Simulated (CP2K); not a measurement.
# InH2O2F (SMILES [OH][In]([OH])[F]), step by step, part 2 of 2

CP2K 2026.2. The steps go on from the part before.

### Step 3. Vibrational wavenumbers at GFN1-xTB (run 2)

molecule.xyz reads:

```xyz
6

O      4.514477     7.128968     4.870026
In     4.733841     5.241614     5.268688
O      5.674120     4.610637     6.839584
F      3.968370     4.077007     4.020876
H      4.021525     7.231427     4.050690
H      5.976859     5.382890     7.327323
```

run.py reads:

```python
import numpy as np
from ase.io import read
from ase.calculators.cp2k import CP2K
from ase.vibrations import Vibrations
from ase.thermochemistry import IdealGasThermo

atoms = read("molecule.xyz")
atoms.set_cell([10.0, 11.2, 11.3])
atoms.center()
template = """
&FORCE_EVAL
    METHOD QUICKSTEP
    &DFT
        &QS
            METHOD XTB
            EPS_DEFAULT 1.0E-10
            &XTB
                GFN_TYPE 1
                CHECK_ATOMIC_CHARGES F
            &END XTB
        &END QS
        &POISSON
            PERIODIC NONE
            POISSON_SOLVER ANALYTIC
        &END POISSON
        &SCF
            SCF_GUESS ATOMIC
            EPS_SCF 1.0E-08
            MAX_SCF 100
            ADDED_MOS 2
            &DIAGONALIZATION
                ALGORITHM STANDARD
            &END DIAGONALIZATION
            &MIXING
                METHOD BROYDEN_MIXING
                ALPHA 0.4
                NBUFFER 8
            &END MIXING
            &SMEAR ON
                METHOD FERMI_DIRAC
                ELECTRONIC_TEMPERATURE [K] 300
            &END SMEAR
        &END SCF
        &PRINT
            &MOMENTS
                PERIODIC F
                REFERENCE COM
                MAX_MOMENT 1
            &END MOMENTS
            &MULLIKEN OFF
            &END MULLIKEN
            &HIRSHFELD OFF
            &END HIRSHFELD
        &END PRINT
    &END DFT
    &SUBSYS
    &END SUBSYS
&END FORCE_EVAL
"""
calc = CP2K(command="cp2k.psmp -s", label="mol", inp=template, basis_set=None, basis_set_file=None, potential_file=None, pseudo_potential=None, xc=None, cutoff=None, max_scf=None, charge=None, uks=False,
            force_eval_method=None, print_level="LOW", poisson_solver=None, stress_tensor=False)
atoms.calc = calc
energy = atoms.get_potential_energy()
print(f"energy {energy:.6f} eV")
vib = Vibrations(atoms, delta=0.01)
vib.run()
vib.summary()
modes = vib.get_energies()[-12:]
thermo = IdealGasThermo(vib_energies=modes, potentialenergy=energy, atoms=atoms, geometry="nonlinear", symmetrynumber=1, spin=0, ignore_imag_modes=True)
thermo.get_gibbs_energy(temperature=200, pressure=101325.0)
```

Launch:

```bash
$ OMP_NUM_THREADS=1 python run.py
```

Output:

```text
energy -466.296867 eV
---------------------
  #    meV     cm^-1
---------------------
  0    0.6i      5.2i
  1    0.3i      2.6i
  2    0.0i      0.0i
  3    0.0       0.0
  4    0.0       0.0
  5    0.4       2.9
  6    8.9      71.5
  7   12.5     101.2
  8   13.7     110.7
  9   30.3     244.1
 10   34.2     275.6
 11   55.5     447.8
 12   63.8     514.6
 13   66.4     535.7
 14   90.1     726.9
 15   92.8     748.6
 16  454.5    3665.5
 17  455.4    3672.9
---------------------
Zero-point energy: 0.689 eV
Enthalpy components at T = 200.00 K:
===============================
Enthalpy components at T = 200.00 K:
===============================
E_pot               -466.297 eV
E_ZPE                  0.689 eV
Cv_trans (0->T)        0.026 eV
Cv_rot (0->T)          0.026 eV
Cv_vib (0->T)          0.054 eV
-------------------------------
U                   -465.502 eV
===============================
(C_v -> C_p)           0.017 eV
-------------------------------
H                   -465.485 eV
===============================

Entropy components at T = 200.00 K and P = 101325.0 Pa:
=================================================
{"":15s}{"S":13s}     {"T*S:13s}
S_trans (1 bar)    0.0017044 eV/K        0.341 eV
S_rot              0.0010752 eV/K        0.215 eV
S_elec             0.0000000 eV/K        0.000 eV
S_vib              0.0004957 eV/K        0.099 eV
S (1 bar -> P)    -0.0000011 eV/K       -0.000 eV
-------------------------------------------------
S                  0.0032741 eV/K        0.655 eV
=================================================

Free energy components at T = 200.00 K and P = 101325.0 Pa:
=======================
    H       -465.485 eV
 -T*S         -0.655 eV
-----------------------
    G       -466.139 eV
=======================
```

mol.out, shortened:

```text
CP2K| version string:                                       CP2K version 2026.2
[...]
 GLOBAL| Method name                                                        CP2K
[...]
 GLOBAL| Run type                                                   ENERGY_FORCE
[...]
 *** WARNING in qs_kind_types.F:2330 :: Information provided in the input ***
 *** file regarding BASIS for KIND <O> will be ignored!                   ***
 *** WARNING in qs_kind_types.F:2330 :: Information provided in the input ***
 *** file regarding BASIS for KIND <In> will be ignored!                  ***
 *** WARNING in qs_kind_types.F:2330 :: Information provided in the input ***
 *** file regarding BASIS for KIND <F> will be ignored!                   ***
 *** WARNING in qs_kind_types.F:2330 :: Information provided in the input ***
 *** file regarding BASIS for KIND <H> will be ignored!                   ***
[...]
                             - Atoms:                                          6
[...]
                             - Spherical basis functions:                     25
[...]
 Number of electrons:                                                         24
[...]
     1 NoMix/Diag. 0.40E+00    0.0     1.69916390       -16.8055056727 -1.68E+01
 *** WARNING in qs_mo_occupation.F:754 :: Fermi-Dirac smearing includes ***
 *** the last MO => Add more MOs for proper smearing.                   ***
[...]
  *** SCF run converged in    85 steps ***
[...]
 ENERGY| Total FORCE_EVAL ( QS ) energy [hartree]            -17.136095313668509
[...]
  *** SCF run converged in    33 steps ***
[...]
  Fermi energy:                                                -0.31750866594363
[...]
 TB_DIPOLE| Moment [Debye]          0.19530675       1.92039909       0.28886452
 TB_DIPOLE| Derivative [a.u.]       0.00000000       0.00000000       0.00000000
 ENERGY| Total FORCE_EVAL ( QS ) energy [hartree]            -17.136066710599241
[...]
    23 Broy./Diag. 0.40E+00    0.0     0.000005
```

Wall time 3.6 s (1 thread of Intel Xeon 6975P-C (Granite Rapids), shared host); peak memory 0.19 GiB.

### Step 4. What came out

What follows sums up all 2 parts.

| quantity | value |
| --- | --- |
| run 1, GFN1-xTB: total energy at the end | -17.13610 Eh |
| run 1, GFN1-xTB: dipole moment (from atomic charges alone) | 1.91 D |
| run 1, GFN1-xTB: dispersion energy | -2.87 kJ/mol |
| run 2, GFN1-xTB: total energy | -17.13609 Eh |
| run 2, GFN1-xTB: lowest harmonic wavenumber | 72 cm⁻¹ |
| run 2, GFN1-xTB: highest harmonic wavenumber | 3673 cm⁻¹ |
| run 2, GFN1-xTB: zero-point energy | 66.5 kJ/mol |
| run 2, GFN1-xTB: ideal-gas entropy at 200 K (symmetry number 1 as used) | 75.5 cal/(mol K) |

**Reading.** The dipole (run 1, GFN1-xTB) comes from point charges on the atoms alone, without atomic dipoles, so it is partial. The optimisation (run 1, GFN1-xTB) took 15 steps and changed the energy by -0.046 eV. All 12 modes (run 2, GFN1-xTB) are real, so the shape is a minimum at this level.
